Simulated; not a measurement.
# Li3C2: a trial structure relaxed, part 2 of 3

Aim: relax Li3C2 from this start, anti-tetradymite type (R-3m, No. 166), and see where it ends.

DFT PBE, scalar-relativistic, plane waves, PAW. The steps go on from the part before.

**4. Rough relaxation on the coarse mesh**

File input.yaml:

```yaml
crystal:
  lattice:
    - [1.2240035926, 0.7066788037, 9.368771842]
    - [-1.2240035926, 0.7066788037, 9.368771842]
    - [0.0, -1.4133576073, 9.368771842]
  atoms:
    - { symbol: Li, position: [0.0, 0.0, 0.0] }
    - { symbol: Li, position: [0.2171506814, 0.2171506814, 0.2171506814] }
    - { symbol: Li, position: [0.7828493186, 0.7828493186, 0.7828493186] }
    - { symbol: C, position: [0.3942964189, 0.3942964189, 0.3942964189] }
    - { symbol: C, position: [0.6057035811, 0.6057035811, 0.6057035811] }
basis:
  ecutwfc: 420
kpoints:
  mp_grid: { grid: [12, 12, 12] }
hamiltonian:
  xc: pbe
scf:
  occupations: { method: gaussian, width: 0.1 }
  lower_state_search: "off"
output:
  forces: true
  stress: true
  eigenvalues: true
relax:
  adjacent_minimum: "off"
  f_tol: 0.04
  max_steps: 70
  cell: { stress_tol: 0.4 }
```

Launch:

```bash
$ dft run input.yaml --threads 1 --pin off --max-ram 2560MiB --backend cpu --events-out ev --progress --plain --runs-dir out
```

The program printed:

```text
Warning: RAYON_NUM_THREADS=1 ignored (pool sized by the plan → 1); use --threads N
basis.fft_grid_basis auto: the FFT boxes are laid along the combinations [[1, 0, -1], [0, 1, -1], [0, 0, 1]] of the cell's own vectors, 2.448, 2.448 and 9.475 Å long. The dense box has 18×18×64 points. Along the cell's own vectors, as sized, it would have 64×64×64, 12.64 times as many. Of the 12 symmetry operations that the crystal satisfies within crystal.symmetry.tolerance (time reversal apart; of a slab, those that keep its plane) the dense box along the cell's own vectors carries 12, and the one as laid loses 8 of those. basis.fft_grid_basis: typed keeps the cell's own vectors: state it where this run's energies or levels are differenced outside the engine with another run's, or held beside a run that keeps those vectors.
Engine: dft, aarch64-unknown-linux-gnu
Pseudopotentials: kind: paw
Pseudopotential: Li, paw, valence charge 3, recommended cutoff 420 eV (normal), Li.paw
Pseudopotential: C, paw, valence charge 4, recommended cutoff 420 eV (normal), C.paw
Functional definition: PBE
  parameter kappa = 0.804
  parameter beta = 0.06672455060314922
  exchange = pbe_x(kappa = kappa, mu = beta*pi^2/3)
  correlation = pbe_c(beta = beta)
Crystal: 5 atoms, lattice volume = 48.623 Å³
Basis set: ecut = 420 eV, 925 PW (Γ), FFT grids on a1−a3, a2−a3, a3, exchange–correlation on 36×36×128 points (8 copies of the dense FFT grid, shifted against one another)
Bands: 14, of which v1, the nominal top of the filled ones, is band 9 counted from 1 (8 counted from 0)
Symmetry: 12 space group operations
Space group: R-3m (ITA 166), of the structure as read, at distance tolerance 3.6e-5 Å
k-points: 189 of 1728
Non-local potential: Li, projectors of the file, l = 0: 3, l = 1: 2, l = 2: 1
Non-local potential: C, projectors of the file, l = 0: 2, l = 1: 2, l = 2: 1
PAW form: soft (Blöchl's): semilocal exchange-correlation on the pseudo side does not see the compensation charge
PAW one-centre angular grid: Li, 110 points (default); XC on 64 Gauss nodes
PAW one-centre angular grid: C, 110 points (default); XC on 64 Gauss nodes
Initial density: superposition of atomic densities (neutral atoms: chi_scale 0, normalization atom), corrected by the library's trained network
Initial wavefunctions: pseudopotential atomic-orbital guess
Functional: x = pbe(κ = 0.804, μ = 0.2195149727645171), c = pbe(β = 0.06672455060314922)
SCF iter   1: F=—  HF=-1109.510835 eV  |F-HF|=—  |Δ(HF+E_count)|=         —  Δρ=5.77e-3  dr2=4.86e-2  ethr=1.77e-3  ⟨swp⟩=4.9  Hψ=12724  notcnv=0
preconditioner: auto → none  [metal: Δε(μ)=0.006 eV  Ē_g=8.730 eV  σ=0.100 eV  W_gap=0.03  n_scr=6 (ndim 8)  ℏωp=17.7 eV  f_vac=0.000  D(μ)=2.29/eV (n_scr^D=8)  sad-step TF]
SCF iter   2: F=—  HF=-1109.508129 eV  |F-HF|=—  |Δ(HF+E_count)|=   2.71e-3  Δρ=3.29e-3  dr2=2.71e-2  ethr=2.86e-4  ⟨swp⟩=1.0  Hψ=4158  notcnv=0
SCF iter   3: F=—  HF=-1109.507439 eV  |F-HF|=—  |Δ(HF+E_count)|=   6.90e-4  Δρ=2.01e-3  dr2=1.84e-2  ethr=1.59e-4  ⟨swp⟩=2.2  Hψ=3221  notcnv=0
SCF iter   4: F=—  HF=-1109.505555 eV  |F-HF|=—  |Δ(HF+E_count)|=   1.88e-3  Δρ=7.67e-4  dr2=2.46e-3  ethr=1.08e-4  ⟨swp⟩=1.0  Hψ=2548  notcnv=0
SCF iter   5: F=—  HF=-1109.505292 eV  |F-HF|=—  |Δ(HF+E_count)|=   2.63e-4  Δρ=2.16e-4  dr2=1.84e-4  ethr=1.45e-5  ⟨swp⟩=1.0  Hψ=2521  notcnv=0
SCF iter   6: F=—  HF=-1109.505274 eV  |F-HF|=—  |Δ(HF+E_count)|=   1.82e-5  Δρ=3.20e-5  dr2=3.42e-6  ethr=1.08e-6  ⟨swp⟩=1.2  Hψ=2543  notcnv=0
SCF iter   7: F=—  HF=-1109.505263 eV  |F-HF|=—  |Δ(HF+E_count)|=   1.03e-5  Δρ=3.40e-6  dr2=1.64e-8  ethr=5.88e-10  ⟨swp⟩=5.6  Hψ=10609  notcnv=0
SCF iter   8: F=-1109.505263 eV  HF=-1109.505263 eV  |F-HF|=1.16e-8  |Δ(HF+E_count)|=   3.09e-9  Δρ=3.03e-6  dr2=1.43e-8  ethr=9.64e-11  ⟨swp⟩=2.0  Hψ=7965  notcnv=0
SCF 1 converged in 8 iterations: F = -1109.505263 eV  dr2 = 1.43e-8
relax step   1: F+E_penalty+E_count = -1109.50526329 eV  Δ(F+E_penalty+E_count) = +0.000e0 eV  max|allowed force component| = 4.329e-2 eV/Å  Δτ_max = 0.0000 Å  P = +0.223 GPa  Ω = 48.623 Å³  (8 SCF iters, dr2 threshold 1.00e-7 eV, accepted)
Crystal: 5 atoms, lattice volume = 48.716 Å³
Initial density: handed on by an earlier stage of this run
Initial wavefunctions: those handed on with the density
iter 1 solved again at ethr=7.65e-7 eV; its pass at ethr=3.10e-3 eV (dr2=1.30e-4 eV) is discarded
SCF iter   1: F=—  HF=-1109.505964 eV  |F-HF|=—  |Δ(HF+E_count)|=         —  Δρ=4.77e-4  dr2=1.21e-4  ethr=7.65e-7  ⟨swp⟩=2.0  Hψ=15893  notcnv=0
preconditioner: auto → none  [metal: Δε(μ)=0.044 eV  Ē_g=8.691 eV  σ=0.100 eV  W_gap=0.24  n_scr=6 (ndim 8)  ℏωp=17.6 eV  f_vac=0.000  D(μ)=2.50/eV (n_scr^D=20)]
SCF iter   2: F=—  HF=-1109.505957 eV  |F-HF|=—  |Δ(HF+E_count)|=   7.13e-6  Δρ=2.63e-4  dr2=1.28e-4  ethr=7.11e-7  ⟨swp⟩=2.0  Hψ=3133  notcnv=0
SCF iter   3: F=—  HF=-1109.505945 eV  |F-HF|=—  |Δ(HF+E_count)|=   1.20e-5  Δρ=1.58e-4  dr2=1.34e-5  ethr=7.11e-7  ⟨swp⟩=1.2  Hψ=2749  notcnv=0
SCF iter   4: F=—  HF=-1109.505945 eV  |F-HF|=—  |Δ(HF+E_count)|=   1.86e-7  Δρ=4.80e-5  dr2=6.13e-7  ethr=7.91e-8  ⟨swp⟩=1.0  Hψ=2647  notcnv=0
iter 5 did not close the SCF: its close was put off for the readings that it lacked (scf_convergence_deferred on its scf_iter line)
SCF iter   5: F=-1109.505945 eV  HF=-1109.505945 eV  |F-HF|=9.05e-9  |Δ(HF+E_count)|=   8.48e-8  Δρ=7.86e-6  dr2=2.24e-8  ethr=3.61e-9  ⟨swp⟩=1.1  Hψ=2697  notcnv=0
SCF iter   6: F=-1109.505945 eV  HF=-1109.505945 eV  |F-HF|=1.22e-10  |Δ(HF+E_count)|=   2.65e-9  Δρ=6.29e-7  dr2=2.53e-10  ethr=1.32e-10  ⟨swp⟩=2.0  Hψ=7555  notcnv=0
SCF 2 converged in 6 iterations: F = -1109.505945 eV  dr2 = 2.53e-10
relax step   2: F+E_penalty+E_count = -1109.50594467 eV  Δ(F+E_penalty+E_count) = -6.814e-4 eV  max|allowed force component| = 1.243e-2 eV/Å  Δτ_max = 0.0024 Å  P = +0.163 GPa  Ω = 48.716 Å³  energy of the carried Pulay correction = -1.045e-4 eV  (6 SCF iters, dr2 threshold 5.00e-7 eV, accepted)
Initial wavefunctions: pseudopotential atomic-orbital guess (no wavefunctions were taken with the density)
iter 1 solved again at ethr=5.20e-7 eV; its pass at ethr=3.10e-3 eV (dr2=8.84e-5 eV) is discarded
SCF iter   1: F=—  HF=-1109.505988 eV  |F-HF|=—  |Δ(HF+E_count)|=         —  Δρ=1.16e-5  dr2=8.06e-9  ethr=5.20e-7  ⟨swp⟩=2.0  Hψ=17954  notcnv=0
eigensolver tolerance schedule: the retry pair's looser diagonalisation over-reported the residual by 10972.35 of it (diagonalisation noise at an unbounded share of the residual, at the tolerance the schedule requests for it); recorded, not acted on — ethr = c·dr2/N_el stays at c = 1.0e-1
preconditioner: auto → none  [metal: Δε(μ)=0.044 eV  Ē_g=8.690 eV  σ=0.100 eV  W_gap=0.24  n_scr=6 (ndim 8)  ℏωp=17.6 eV  f_vac=0.000  D(μ)=2.49/eV (n_scr^D=20)]
SCF iter   2: F=—  HF=-1109.505978 eV  |F-HF|=—  |Δ(HF+E_count)|=   1.05e-5  Δρ=6.02e-6  dr2=7.14e-9  ethr=4.74e-11  ⟨swp⟩=2.0  Hψ=4308  notcnv=0
SCF iter   3: F=—  HF=-1109.505978 eV  |F-HF|=—  |Δ(HF+E_count)|=   1.28e-8  Δρ=3.27e-6  dr2=5.51e-9  ethr=4.20e-11  ⟨swp⟩=2.2  Hψ=3216  notcnv=0
iter 4 did not close the SCF: its close was put off for the readings that it lacked (scf_convergence_deferred on its scf_iter line)
SCF iter   4: F=-1109.505978 eV  HF=-1109.505978 eV  |F-HF|=4.30e-10  |Δ(HF+E_count)|=   4.67e-9  Δρ=9.03e-7  dr2=6.61e-11  ethr=3.24e-11  ⟨swp⟩=1.6  Hψ=3129  notcnv=0
iter 5 did not close the SCF: its close was put off for the readings that it lacked (scf_convergence_deferred on its scf_iter line)
SCF iter   5: F=-1109.505978 eV  HF=-1109.505978 eV  |F-HF|=4.32e-12  |Δ(HF+E_count)|=  4.62e-10  Δρ=1.06e-7  dr2=8.61e-12  ethr=1.00e-12  ⟨swp⟩=2.0  Hψ=3634  notcnv=0
SCF iter   6: F=-1109.505978 eV  HF=-1109.505978 eV  |F-HF|=2.27e-13  |Δ(HF+E_count)|=  1.14e-12  Δρ=4.12e-8  dr2=1.46e-13  ethr=1.00e-12  ⟨swp⟩=1.0  Hψ=6048  notcnv=0
SCF 3 converged in 6 iterations: F = -1109.505978 eV  dr2 = 1.46e-13
relax step   3: F+E_penalty+E_count = -1109.50597795 eV  Δ(F+E_penalty+E_count) = -3.328e-5 eV  max|allowed force component| = 1.243e-2 eV/Å  Δτ_max = 0.0000 Å  P = +0.162 GPa  Ω = 48.716 Å³  stress off target by 1.84e-1 GPa  SCF on the basis re-selected at this cell (its energy is not comparable with the rows above)  (6 SCF iters)
basis re-selected at this cell: Δ(F+E_penalty+E_count) = -3.328e-5 eV, ΔP = -0.000 GPa vs the last step (what re-selecting the basis moved, of the pressure what is left beyond the Pulay correction that the steps carried, after the strain that the cell walked since its last selection, with what the two solves' SCF thresholds leave and, on support functions, any second-order correction that the steps lacked; it is no measure of the basis error at this ecutwfc). This SCF's stress stands 1.84e-1 GPa from its target on what of the cell is left free (relax.cell.stress_tol is 4.00e-1 GPa) and its largest allowed force component is 1.24e-2 eV/Å (relax.f_tol is 4.00e-2 eV/Å): within both
SCF converged after 6 iterations
Free energy (F): -1109.505978 eV
Harris-Foulkes:  -1109.505978 eV  (|F-HF|=2.27e-13)
Internal energy: -1109.493535 eV  (E = F + TS)
E sigma→0 (E₀):  -1109.499756 eV
Entropy (-TS):   -0.012443 eV (-2.489 meV/atom)
Fermi energy:    4.333980 eV
--- Per-component energies (eV) ---
  E_band       = -243.755387
  E_kinetic    = 227.514447
  E_local      = -611.079344  (includes V_loc(G=0)·N_el)
  E_nonlocal   = -43.068587
  E_hartree    = 193.356519
  E_xc         = -125.062553
  E_vxc        = -156.262047  (∫ρ·V_xc dr)
  E_paw        = -258.694906  (= ΣΔE_a)
  E_vpaw       = -47.572925  (= ΣTr[D̂ρ^β])
  E_aug_tail   = 0.000028  (compensation charges beyond the density's cutoff)
  E_ewald      = -492.459138
  E_smearing   = -0.012443  (= −TS)
  E_closure    = -0.000000  (closes the sum)
  Σ components = -1109.505978   (vs F -1109.505978, Δ=0.00e0)
--- Forces (eV/Å), atoms counted from 1 ---
  atom   1  Li     0.00000000     0.00000000    -0.00000000
  atom   2  Li     0.00000000    -0.00000000    -0.00683300
  atom   3  Li    -0.00000000     0.00000000     0.00683300
  atom   4  C      0.00000000    -0.00000000    -0.01242939
  atom   5  C     -0.00000000     0.00000000     0.01242939
  max |Σ_I F_I| component: 6.47e-32 eV/Å
--- Stress (GPa, compression-positive) ---
        0.151264      -0.000000      -0.000000
       -0.000000       0.151264       0.000000
       -0.000000       0.000000       0.184264
  P = ⅓ Tr σ = 0.1623 GPa (1.623 kbar)
--- Band table (eV; the first three rows and the last of 189) ---
  k-point 0: bands = ["-40.7379", "-40.7305", "-39.8774", "-7.9981", "-7.9268", "0.4075", "1.4596", "2.2157", "9.2237", "9.9521", "9.9521", "9.9653", "9.9653", "12.2476"]
  k-point 1: bands = ["-40.7292", "-40.7221", "-39.8689", "-7.8262", "-7.7488", "0.5289", "1.5944", "2.4128", "9.1898", "9.3825", "9.4615", "9.7556", "9.7950", "12.2863"]
  k-point 2: bands = ["-40.7055", "-40.6991", "-39.8455", "-7.3135", "-7.2183", "0.8862", "1.9893", "2.9950", "7.6953", "7.8340", "9.2713", "9.3429", "9.6209", "12.3769"]
  k-point 188: bands = ["-40.7379", "-40.7305", "-39.8774", "-7.9978", "-7.9272", "0.6408", "0.9435", "2.5777", "8.7458", "9.9522", "9.9522", "9.9662", "9.9662", "13.4495"]
--- Relaxed structure (2 steps of the walk, 2 accepted, 1 SCFs on fresh bases) ---
  F+E_penalty+E_count = -1109.50597795 eV   max|allowed force component| = 1.243e-2 eV/Å   (the final SCF, on the basis selected at the relaxed cell)
  cell:  # Å, volume = 48.7160 Å³
    - [1.2270526417326455, 0.7084391730308016, 9.340157675031413]
    - [-1.2270526417326455, 0.7084391730308016, 9.340157675031413]
    - [1.1495180694257436e-34, -1.4168783460117544, 9.340157675035194]
  atoms:
    - { symbol: Li, position: [-6.172005983360091e-21, -6.172005983360272e-21, -6.1720059834669044e-21] }
    - { symbol: Li, position: [0.2171191345267838, 0.2171191345267838, 0.21711913452678386] }
    - { symbol: Li, position: [0.7828808654732161, 0.7828808654732161, 0.7828808654732162] }
    - { symbol: C, position: [0.3942106544584275, 0.3942106544584275, 0.3942106544584275] }
    - { symbol: C, position: [0.6057893455415725, 0.6057893455415725, 0.6057893455415725] }
```

Run time: 20 s. Hardware: 1 thread of Arm Neoverse V2, shared host; peak memory 0.4 GiB.

Step by step:

```csv
step,energy from step 1 (eV/cell),largest force component (eV/Å),pressure (GPa),volume (Å³)
1,0.0000,0.0433,0.22,48.62
2,-0.0007,0.0124,0.16,48.72
3,-0.0007,0.0124,0.16,48.72
```

Step 1 is the start. Step 3 repeats the geometry before it on a plane-wave basis chosen anew for that cell, so its energy need not be comparable with the rows above.

Lengths and angles in the start's conventional setting:

|  | before | after | change |
| --- | --- | --- | --- |
| a (Å) | 2.448 | 2.454 | +0.2 % |
| b (Å) | 2.448 | 2.454 | +0.2 % |
| c (Å) | 28.106 | 28.020 | -0.3 % |
| volume (Å³/atom) | 9.72 | 9.74 | +0.2 % |
| shortest distance (Å) | 2.099 | 2.100 | +0.1 % |
| space group (0.01 Å) | R-3m | R-3m | same |

The run keeps the 12 symmetry operations of the start, so it could not have lowered the symmetry.

(Continued in part 3 of 3.)
